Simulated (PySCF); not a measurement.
# C₃H₈FNSi: core binding energies at several levels of theory, part 3 of 4

PySCF 2.14.0. Atoms count from 0. Earlier steps stand in the parts before.

**7. Core holes by ΔSCF: HF, X2C**

The job: settings as JSON, then the geometry in Å.

```
{"job": {"kind": "xps", "xc": "HF"}, "charge": 0, "multiplicity": 1}
C      2.859103    -0.248417    -0.104613
C      1.682228     0.374047    -0.121698
F      1.459111     1.351160    -1.029802
Si     0.211733     0.076544     1.023255
N     -1.170737     0.046973    -0.007372
C     -2.525676    -0.205425     0.416488
H      3.655985     0.022634    -0.802949
H      3.039596    -1.047696     0.616438
H      0.196707     1.149623     2.075123
H      0.395460    -1.227715     1.728534
H     -1.090174     0.585972    -0.863529
H     -2.529739    -0.902302     1.270158
H     -3.076031     0.700791     0.736837
H     -3.113138    -0.686750    -0.383350
```

With the program's defaults for keys left out, this is: delta-SCF UKS HF, pcX-2 on the ionised atom, pcseg-1 elsewhere, spin-free X2C.

The log of the run:

```text
ground state, core basis on atom 0 (C), 159 functions
  cycle   1  E = -561.60524399  |g| = 5.51e-01
  cycle   2  E = -561.68148859  |g| = 2.72e-01
  cycle   3  E = -561.69612278  |g| = 7.19e-02
  cycle   4  E = -561.69771910  |g| = 1.33e-02
  cycle   5  E = -561.69778142  |g| = 3.90e-03
  cycle   6  E = -561.69778856  |g| = 1.22e-03
  cycle   7  E = -561.69778963  |g| = 5.64e-04
  cycle   8  E = -561.69778979  |g| = 1.55e-04
  E(ground) = -561.69778979 Eh
hole in C 1s of atom 0
  cycle   1  E = -550.45443880  |g| = 1.49e+00
  cycle   2  E = -550.78949597  |g| = 8.39e-01
  cycle   3  E = -551.01774435  |g| = 1.24e-01
  cycle   4  E = -551.02526637  |g| = 3.82e-02
  cycle   5  E = -551.02645098  |g| = 2.13e-02
  cycle   6  E = -551.02758530  |g| = 1.37e-02
  cycle   7  E = -551.02809912  |g| = 9.90e-03
  cycle   8  E = -551.02858515  |g| = 6.96e-03
  cycle   9  E = -551.02893088  |g| = 2.66e-03
  cycle  10  E = -551.02897532  |g| = 1.00e-03
  cycle  11  E = -551.02897850  |g| = 4.36e-04
  E(ion) = -551.02897850 Eh   <S^2> = 0.8695   hole on atom = 1.000   binding energy = 290.313 eV
ground state, core basis on atom 1 (C), 159 functions
  cycle   1  E = -561.70451074  |g| = 3.42e-02
  cycle   2  E = -561.70467138  |g| = 8.50e-03
  cycle   3  E = -561.70468577  |g| = 4.43e-03
  cycle   4  E = -561.70469022  |g| = 4.73e-04
  E(ground) = -561.70469022 Eh
hole in C 1s of atom 1
  cycle   1  E = -550.39197859  |g| = 1.49e+00
  cycle   2  E = -550.67121325  |g| = 9.41e-01
  cycle   3  E = -550.95391319  |g| = 1.54e-01
  cycle   4  E = -550.96466744  |g| = 4.51e-02
  cycle   5  E = -550.96629393  |g| = 2.57e-02
  cycle   6  E = -550.96779379  |g| = 2.00e-02
  cycle   7  E = -550.96922868  |g| = 1.67e-02
  cycle   8  E = -550.97124579  |g| = 1.34e-02
  cycle   9  E = -550.97289498  |g| = 5.43e-03
  cycle  10  E = -550.97309808  |g| = 1.91e-03
  cycle  11  E = -550.97311141  |g| = 8.85e-04
  cycle  12  E = -550.97311304  |g| = 4.60e-04
  E(ion) = -550.97311304 Eh   <S^2> = 1.0475   hole on atom = 1.000   binding energy = 292.021 eV
ground state, core basis on atom 2 (F), 159 functions
  cycle   1  E = -561.75119204  |g| = 4.02e-02
  cycle   2  E = -561.75130887  |g| = 1.02e-02
  cycle   3  E = -561.75132372  |g| = 5.41e-03
  cycle   4  E = -561.75132812  |g| = 7.22e-04
  cycle   5  E = -561.75132840  |g| = 2.24e-04
  E(ground) = -561.75132840 Eh
hole in F 1s of atom 2
  cycle   1  E = -535.42599797  |g| = 2.56e+00
  cycle   2  E = -536.09062461  |g| = 1.18e+00
  cycle   3  E = -536.32649673  |g| = 8.92e-02
  cycle   4  E = -536.32893741  |g| = 2.50e-02
  cycle   5  E = -536.32926080  |g| = 1.11e-02
  cycle   6  E = -536.32937751  |g| = 4.22e-03
  cycle   7  E = -536.32939563  |g| = 1.51e-03
  cycle   8  E = -536.32940076  |g| = 1.10e-03
  cycle   9  E = -536.32940550  |g| = 1.00e-03
  cycle  10  E = -536.32941116  |g| = 9.62e-04
  cycle  11  E = -536.32941892  |g| = 9.25e-04
  cycle  12  E = -536.32943862  |g| = 8.25e-04
  cycle  13  E = -536.32947492  |g| = 5.75e-04
  cycle  14  E = -536.32949118  |g| = 2.67e-04
  E(ion) = -536.32949118 Eh   <S^2> = 0.7789   hole on atom = 1.000   binding energy = 691.763 eV
ground state, core basis on atom 3 (Si), 170 functions
  cycle   1  E = -561.76902350  |g| = 8.92e-02
  cycle   2  E = -561.76951770  |g| = 3.32e-02
  cycle   3  E = -561.76966885  |g| = 1.08e-02
  cycle   4  E = -561.76968839  |g| = 8.86e-04
  cycle   5  E = -561.76968882  |g| = 3.16e-04
  E(ground) = -561.76968882 Eh
hole in Si 1s of atom 3
  cycle   1  E = -492.81478165  |g| = 4.32e+00
  cycle   2  E = -493.75247505  |g| = 1.01e+00
  cycle   3  E = -493.85626537  |g| = 1.08e-01
  cycle   4  E = -493.86005640  |g| = 3.80e-02
  cycle   5  E = -493.86072461  |g| = 7.89e-03
  cycle   6  E = -493.86078802  |g| = 3.69e-03
  cycle   7  E = -493.86080848  |g| = 1.70e-03
  cycle   8  E = -493.86081570  |g| = 8.89e-04
  cycle   9  E = -493.86081798  |g| = 6.27e-04
  cycle  10  E = -493.86081956  |g| = 5.27e-04
  cycle  11  E = -493.86082072  |g| = 4.99e-04
  E(ion) = -493.86082072 Eh   <S^2> = 0.7545   hole on atom = 1.000   binding energy = 1847.894 eV
hole in Si 2p of atom 3
  cycle   1  E = -557.52907973  |g| = 1.21e+00
  cycle   2  E = -557.81052187  |g| = 4.10e-01
  cycle   3  E = -557.84556856  |g| = 4.87e-02
  cycle   4  E = -557.84669000  |g| = 2.28e-02
  cycle   5  E = -557.84700813  |g| = 7.09e-03
  cycle   6  E = -557.84708918  |g| = 3.89e-03
  cycle   7  E = -557.84711953  |g| = 1.66e-03
  cycle   8  E = -557.84712632  |g| = 7.61e-04
  cycle   9  E = -557.84712772  |g| = 4.55e-04
  E(ion) = -557.84712772 Eh   <S^2> = 0.7591   hole on atom = 1.002   binding energy = 106.738 eV
  2p3/2 = 106.554 eV   2p1/2 = 107.149 eV
ground state, core basis on atom 4 (N), 159 functions
  cycle   1  E = -561.71116774  |g| = 3.18e-02
  cycle   2  E = -561.71128451  |g| = 6.06e-03
  cycle   3  E = -561.71129206  |g| = 3.25e-03
  cycle   4  E = -561.71129436  |g| = 4.32e-04
  E(ground) = -561.71129436 Eh
hole in N 1s of atom 4
  cycle   1  E = -546.16361868  |g| = 1.85e+00
  cycle   2  E = -546.57956386  |g| = 1.03e+00
  cycle   3  E = -546.85974491  |g| = 1.11e-01
  cycle   4  E = -546.86411939  |g| = 2.15e-02
  cycle   5  E = -546.86462315  |g| = 1.17e-02
  cycle   6  E = -546.86482583  |g| = 5.16e-03
  cycle   7  E = -546.86486582  |g| = 1.84e-03
  cycle   8  E = -546.86486977  |g| = 7.38e-04
  cycle   9  E = -546.86487047  |g| = 3.07e-04
  E(ion) = -546.86487047 Eh   <S^2> = 0.7756   hole on atom = 1.000   binding energy = 403.992 eV
ground state, core basis on atom 5 (C), 159 functions
  cycle   1  E = -561.69506809  |g| = 2.94e-02
  cycle   2  E = -561.69515827  |g| = 1.12e-02
  cycle   3  E = -561.69518222  |g| = 3.16e-03
  cycle   4  E = -561.69518452  |g| = 3.52e-04
  E(ground) = -561.69518452 Eh
hole in C 1s of atom 5
  cycle   1  E = -550.43117220  |g| = 1.49e+00
  cycle   2  E = -550.79108416  |g| = 7.45e-01
  cycle   3  E = -550.96992483  |g| = 1.06e-01
  cycle   4  E = -550.97467708  |g| = 2.51e-02
  cycle   5  E = -550.97528253  |g| = 1.67e-02
  cycle   6  E = -550.97575132  |g| = 9.29e-03
  cycle   7  E = -550.97598312  |g| = 2.79e-03
  cycle   8  E = -550.97600193  |g| = 9.33e-04
  cycle   9  E = -550.97600304  |g| = 3.44e-04
  E(ion) = -550.97600304 Eh   <S^2> = 0.7892   hole on atom = 1.000   binding energy = 291.684 eV
```

It took 24 s on 1 thread of Intel Xeon 6975P-C, shared host; peak memory 0.68 GiB.

Binding energies by hole, beside the orbital energy of the ground state; the difference holds orbital relaxation and, for a density functional, its self-interaction error:

```csv
hole,stands for,environment,ΔSCF (eV; 2p as the shell's mean),−ε (eV),⟨S²⟩
C1s on C0,C0,terminal =CH2 carbon,290.31 (doubtful),305.9,0.870
C1s on C1,C1,fully substituted alkene carbon bonded to F,292.02 (doubtful),307.8,1.048
F1s on F2,F2,vinylic fluorine,691.76,716.4,0.779
Si1s on Si3,Si3,"silicon bonded to C, N, 2 H",1847.89,1876.4,0.754
Si2p on Si3,Si3,"silicon bonded to C, N, 2 H",106.75,115.4,0.759
N1s on N4,N4,"nitrogen bonded to C, Si, H",403.99,423.1,0.776
C1s on C5,C5,methyl carbon bonded to N,291.68,306.5,0.789
```

Doubtful: the ion did not converge, its hole moved, or its ⟨S²⟩ is well above 0.75.

With the spin-orbit splitting: Si3 2p3/2 106.55, 2p1/2 107.15 eV. The table gives each 2p level as the mean over the whole 2p shell (two parts 2p3/2, one part 2p1/2), which differs a little from the single hole in the log.

**8. X-ray photoelectron lines: SCAN, X2C**

Same as in step 7 but for these lines:

```diff
@@ -1,2 +1,2 @@
-{"job": {"kind": "xps", "xc": "HF"}, "charge": 0, "multiplicity": 1}
+{"job": {"kind": "xps", "basis": "pcX-1"}, "charge": 0, "multiplicity": 1}
 C      2.859103    -0.248417    -0.104613
```

Method: delta-SCF UKS SCAN, pcX-1 on the ionised atom, pcseg-1 elsewhere, spin-free X2C.

The log of the run:

```text
ground state, core basis on atom 0 (C), 138 functions
  cycle   1  E = -563.65685529  |g| = 5.82e-01
  cycle   2  E = -563.55310161  |g| = 8.90e-01
  cycle   3  E = -563.72633335  |g| = 1.21e-01
  cycle   4  E = -563.72980372  |g| = 4.18e-02
  cycle   5  E = -563.73016721  |g| = 2.13e-02
  cycle   6  E = -563.73027268  |g| = 6.82e-03
  cycle   7  E = -563.73028565  |g| = 1.57e-03
  cycle   8  E = -563.73028359  |g| = 8.30e-04
  cycle   9  E = -563.73028579  |g| = 1.78e-04
  E(ground) = -563.76797656 Eh
hole in C 1s of atom 0
  cycle   1  E = -552.48534909  |g| = 1.50e+00
  cycle   2  E = -550.65258737  |g| = 2.08e+00
  cycle   3  E = -552.63340886  |g| = 8.97e-01
  cycle   4  E = -553.00156438  |g| = 3.38e-01
  cycle   5  E = -553.04740228  |g| = 1.44e-01
  cycle   6  E = -553.05630055  |g| = 3.95e-02
  cycle   7  E = -553.05720362  |g| = 1.36e-02
  cycle   8  E = -553.05730975  |g| = 6.12e-03
  cycle   9  E = -553.05733947  |g| = 3.10e-03
  cycle  10  E = -553.05734874  |g| = 2.31e-03
  cycle  11  E = -553.05735465  |g| = 9.73e-04
  cycle  12  E = -553.05735591  |g| = 3.56e-04
  E(ion) = -553.09429853 Eh   <S^2> = 0.7840   hole on atom = 1.000   binding energy = 290.446 eV
ground state, core basis on atom 1 (C), 138 functions
  cycle   1  E = -563.72820993  |g| = 5.17e-02
  cycle   2  E = -563.72582457  |g| = 1.06e-01
  cycle   3  E = -563.72878555  |g| = 1.05e-02
  cycle   4  E = -563.72880733  |g| = 6.82e-03
  cycle   5  E = -563.72881543  |g| = 1.24e-03
  cycle   6  E = -563.72881389  |g| = 2.48e-04
  E(ground) = -563.76678677 Eh
hole in C 1s of atom 1
  cycle   1  E = -552.41093914  |g| = 1.50e+00
  cycle   2  E = -547.26507612  |g| = 3.03e+00
  cycle   3  E = -552.55525994  |g| = 9.49e-01
  cycle   4  E = -552.88472764  |g| = 4.99e-01
  cycle   5  E = -552.97300516  |g| = 1.66e-01
  cycle   6  E = -552.98019741  |g| = 8.63e-02
  cycle   7  E = -552.98305886  |g| = 3.23e-02
  cycle   8  E = -552.98379336  |g| = 1.15e-02
  cycle   9  E = -552.98399043  |g| = 6.56e-03
  cycle  10  E = -552.98412002  |g| = 4.98e-03
  cycle  11  E = -552.98419056  |g| = 4.35e-03
  cycle  12  E = -552.98422495  |g| = 1.62e-03
  cycle  13  E = -552.98423276  |g| = 9.55e-04
  cycle  14  E = -552.98423361  |g| = 3.22e-04
  E(ion) = -553.02193247 Eh   <S^2> = 0.8343   hole on atom = 1.000   binding energy = 292.382 eV
ground state, core basis on atom 2 (F), 138 functions
  cycle   1  E = -563.72637080  |g| = 4.48e-02
  cycle   2  E = -563.72563535  |g| = 6.16e-02
  cycle   3  E = -563.72655731  |g| = 1.89e-02
  cycle   4  E = -563.72664113  |g| = 9.43e-03
  cycle   5  E = -563.72666299  |g| = 1.97e-03
  cycle   6  E = -563.72666405  |g| = 3.84e-04
  E(ground) = -563.76579501 Eh
hole in F 1s of atom 2
  cycle   1  E = -537.37153909  |g| = 2.57e+00
  cycle   2  E = -535.56999679  |g| = 2.60e+00
  cycle   3  E = -537.29294064  |g| = 1.30e+00
  cycle   4  E = -538.19849927  |g| = 3.69e-01
  cycle   5  E = -538.23197757  |g| = 2.19e-01
  cycle   6  E = -538.25451977  |g| = 9.59e-02
  cycle   7  E = -538.25881599  |g| = 2.70e-02
  cycle   8  E = -538.25918542  |g| = 4.71e-03
  cycle   9  E = -538.25919952  |g| = 1.83e-03
  cycle  10  E = -538.25920332  |g| = 1.09e-03
  cycle  11  E = -538.25920735  |g| = 8.52e-04
  cycle  12  E = -538.25921133  |g| = 6.92e-04
  cycle  13  E = -538.25921650  |g| = 3.36e-04
  E(ion) = -538.30375262 Eh   <S^2> = 0.7588   hole on atom = 1.000   binding energy = 692.857 eV
ground state, core basis on atom 3 (Si), 150 functions
  cycle   1  E = -563.82769742  |g| = 1.83e-01
  cycle   2  E = -563.82750152  |g| = 5.77e-02
  cycle   3  E = -563.82703504  |g| = 7.39e-02
  cycle   4  E = -563.82793529  |g| = 1.03e-02
  cycle   5  E = -563.82794312  |g| = 5.28e-03
  cycle   6  E = -563.82795159  |g| = 3.84e-04
  E(ground) = -563.82290489 Eh
hole in Si 1s of atom 3
  cycle   1  E = -494.89175559  |g| = 4.35e+00
  cycle   2  E = -494.90978409  |g| = 2.15e+00
  cycle   3  E = -495.46492974  |g| = 9.03e-01
  cycle   4  E = -495.84792397  |g| = 4.23e-01
  cycle   5  E = -495.92201037  |g| = 2.03e-01
  cycle   6  E = -495.94321859  |g| = 6.30e-02
  cycle   7  E = -495.94453734  |g| = 2.87e-02
  cycle   8  E = -495.94485444  |g| = 8.07e-03
  cycle   9  E = -495.94488779  |g| = 1.81e-03
  cycle  10  E = -495.94488981  |g| = 6.08e-04
  cycle  11  E = -495.94488990  |g| = 3.66e-04
  E(ion) = -495.94910535 Eh   <S^2> = 0.7522   hole on atom = 1.000   binding energy = 1846.940 eV
hole in Si 2p of atom 3
  cycle   1  E = -559.55057421  |g| = 1.23e+00
  cycle   2  E = -559.35386331  |g| = 1.14e+00
  cycle   3  E = -559.78015338  |g| = 3.99e-01
  cycle   4  E = -559.85615511  |g| = 1.67e-01
  cycle   5  E = -559.86814354  |g| = 7.73e-02
  cycle   6  E = -559.87087920  |g| = 2.80e-02
  cycle   7  E = -559.87120120  |g| = 8.21e-03
  cycle   8  E = -559.87122976  |g| = 2.29e-03
  cycle   9  E = -559.87123261  |g| = 3.86e-04
  E(ion) = -559.87789541 Eh   <S^2> = 0.7517   hole on atom = 1.003   binding energy = 107.349 eV
  2p3/2 = 107.171 eV   2p1/2 = 107.793 eV
ground state, core basis on atom 4 (N), 138 functions
  cycle   1  E = -563.72943684  |g| = 5.24e-02
  cycle   2  E = -563.72875223  |g| = 7.61e-02
  cycle   3  E = -563.72999045  |g| = 1.14e-02
  cycle   4  E = -563.73001939  |g| = 4.33e-03
  cycle   5  E = -563.73002058  |g| = 2.54e-03
  cycle   6  E = -563.73002323  |g| = 3.70e-04
  E(ground) = -563.76542607 Eh
hole in N 1s of atom 4
  cycle   1  E = -548.16288621  |g| = 1.86e+00
  cycle   2  E = -547.32085666  |g| = 2.14e+00
  cycle   3  E = -548.77613076  |g| = 4.59e-01
  cycle   4  E = -548.81865435  |g| = 2.78e-01
  cycle   5  E = -548.85712642  |g| = 1.28e-01
  cycle   6  E = -548.86504006  |g| = 3.06e-02
  cycle   7  E = -548.86551856  |g| = 5.07e-03
  cycle   8  E = -548.86553473  |g| = 2.08e-03
  cycle   9  E = -548.86553585  |g| = 1.74e-03
  cycle  10  E = -548.86553724  |g| = 4.30e-04
  E(ion) = -548.90022651 Eh   <S^2> = 0.7644   hole on atom = 1.000   binding energy = 404.503 eV
ground state, core basis on atom 5 (C), 138 functions
  cycle   1  E = -563.72884221  |g| = 4.35e-02
  cycle   2  E = -563.72835032  |g| = 6.29e-02
  cycle   3  E = -563.72921343  |g| = 6.15e-03
  cycle   4  E = -563.72921736  |g| = 5.59e-03
  cycle   5  E = -563.72922228  |g| = 1.35e-03
  cycle   6  E = -563.72922420  |g| = 1.61e-04
  E(ground) = -563.76602365 Eh
hole in C 1s of atom 5
  cycle   1  E = -552.45873782  |g| = 1.50e+00
  cycle   2  E = -549.83394199  |g| = 2.38e+00
  cycle   3  E = -550.55174252  |g| = 1.62e+00
  cycle   4  E = -552.91879062  |g| = 4.51e-01
  cycle   5  E = -552.98726474  |g| = 2.25e-01
  cycle   6  E = -552.99830497  |g| = 1.45e-01
  cycle   7  E = -553.00715394  |g| = 4.12e-02
  cycle   8  E = -553.00789576  |g| = 1.55e-02
  cycle   9  E = -553.00803069  |g| = 6.49e-03
  cycle  10  E = -553.00805093  |g| = 2.60e-03
  cycle  11  E = -553.00805366  |g| = 8.28e-04
  cycle  12  E = -553.00805398  |g| = 3.40e-04
  E(ion) = -553.04398365 Eh   <S^2> = 0.7699   hole on atom = 1.000   binding energy = 291.762 eV
```

It took 27 s on 1 thread of Intel Xeon 6975P-C, shared host; peak memory 0.52 GiB.

The holes in one table. −ε is the ground-state orbital energy:

| hole | stands for | environment | ΔSCF (eV; 2p as the shell's mean) | −ε (eV) | ⟨S²⟩ |
| --- | --- | --- | --- | --- | --- |
| C1s on C0 | C0 | terminal =CH2 carbon | 290.45 | 273.6 | 0.784 |
| C1s on C1 | C1 | fully substituted alkene carbon bonded to F | 292.38 | 275.6 | 0.834 |
| F1s on F2 | F2 | vinylic fluorine | 692.86 | 666.6 | 0.759 |
| Si1s on Si3 | Si3 | silicon bonded to C, N, 2 H | 1846.94 | 1793.7 | 0.752 |
| Si2p on Si3 | Si3 | silicon bonded to C, N, 2 H | 107.38 | 96.5 | 0.752 |
| N1s on N4 | N4 | nitrogen bonded to C, Si, H | 404.50 | 385.4 | 0.764 |
| C1s on C5 | C5 | methyl carbon bonded to N | 291.76 | 274.3 | 0.770 |

With the spin-orbit splitting: Si3 2p3/2 107.17, 2p1/2 107.79 eV. The table gives each 2p level as the mean over the whole 2p shell (two parts 2p3/2, one part 2p1/2), which differs a little from the single hole in the log.

(Part 3 of 4 ends here.)
